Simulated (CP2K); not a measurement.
# NiMoIrPdW under changes of volume

One of the cells (16.131 Å³/atom); the others are scaled copies at fixed shape and fractional positions:

```xyz
5
Lattice="4.1467 0.0000 0.0000 -2.0734 3.5911 0.0000 0.0000 0.0000 5.4163" Properties=species:S:1:pos:R:3 pbc="T T T"
Ni    0.0000    0.0000    0.1203
Mo    2.0734    1.1970    2.4913
Pd    0.0000    2.3941    4.0406
Ir    0.0000    2.3941    1.3888
W     2.0734    1.1970    5.4155
```

The cell was built by a generator and needn't be a form met in nature.

```yaml
Program: CP2K 2026.2
Functional: PBE
Potentials_or_basis: GTH_POTENTIALS Ni GTH-PBE-q18, Pd GTH-PBE-q18, Ir GTH-PBE-q17, W GTH-PBE-q14; POTENTIAL_UZH Mo GTH-PBE-q14; TZVP-MOLOPT-SR-GTH, TZVP-MOLOPT-PBE-GTH basis
Density_cutoff: 8163 eV
k_mesh: 7 × 7 × 5
Occupations: fermi-dirac, width 0.05 eV
Spin: collinear spin, ferromagnetic start
Starting_moments: "[1.0, 1.0, 0.0, 0.6, 0.0] μB"
```

| volume (Å³/atom) | energy over the lowest point (meV/atom) | pressure (GPa) |
| --- | --- | --- |
| 15.163 | 44.77 | 15.9 |
| 15.486 | 18.60 | 9.9 |
| 15.809 | 4.21 | 4.5 |
| 16.131 | 0.00 | -0.2 |
| 16.454 | 4.55 | -4.5 |
| 16.777 | 17.46 | -8.2 |
| 17.099 | ? | ? |

Task: What does the run at 17.099 Å³/atom give?

Result: Energy over the lowest point 37.58 meV/atom; pressure -11.6 GPa.

Worked out: A Birch-Murnaghan fit of order 3 (a polynomial in V^(-2/3)) to the other rows has its minimum at 16.12 Å³/atom with B0 = V·E''(V) = 225 GPa and B' = 5.1 at fixed shape and positions, which overstates the stiffness. It gives 37.18 meV/atom at 17.099 Å³/atom, against the run's 37.58, and -dE/dV = -11.4 GPa, against -11.6.

Energies are extrapolated to zero smearing.

Caveats: the basis of atomic orbitals isn't converged, which shifts pressures, moduli and gaps.

Time and hardware: 7 timed runs behind this (PBE single point; inputs of 5 atoms) needed 4.4 to 11 min of wall time each (median 4.8 min), on 4 MPI ranks of Arm Neoverse N1. Launch command: `OMP_NUM_THREADS=1 mpirun -n 4 cp2k.psmp -i nimoirpdw_eos.inp -o nimoirpdw_eos.out`. The hosts were shared with other jobs, which can slow a run.
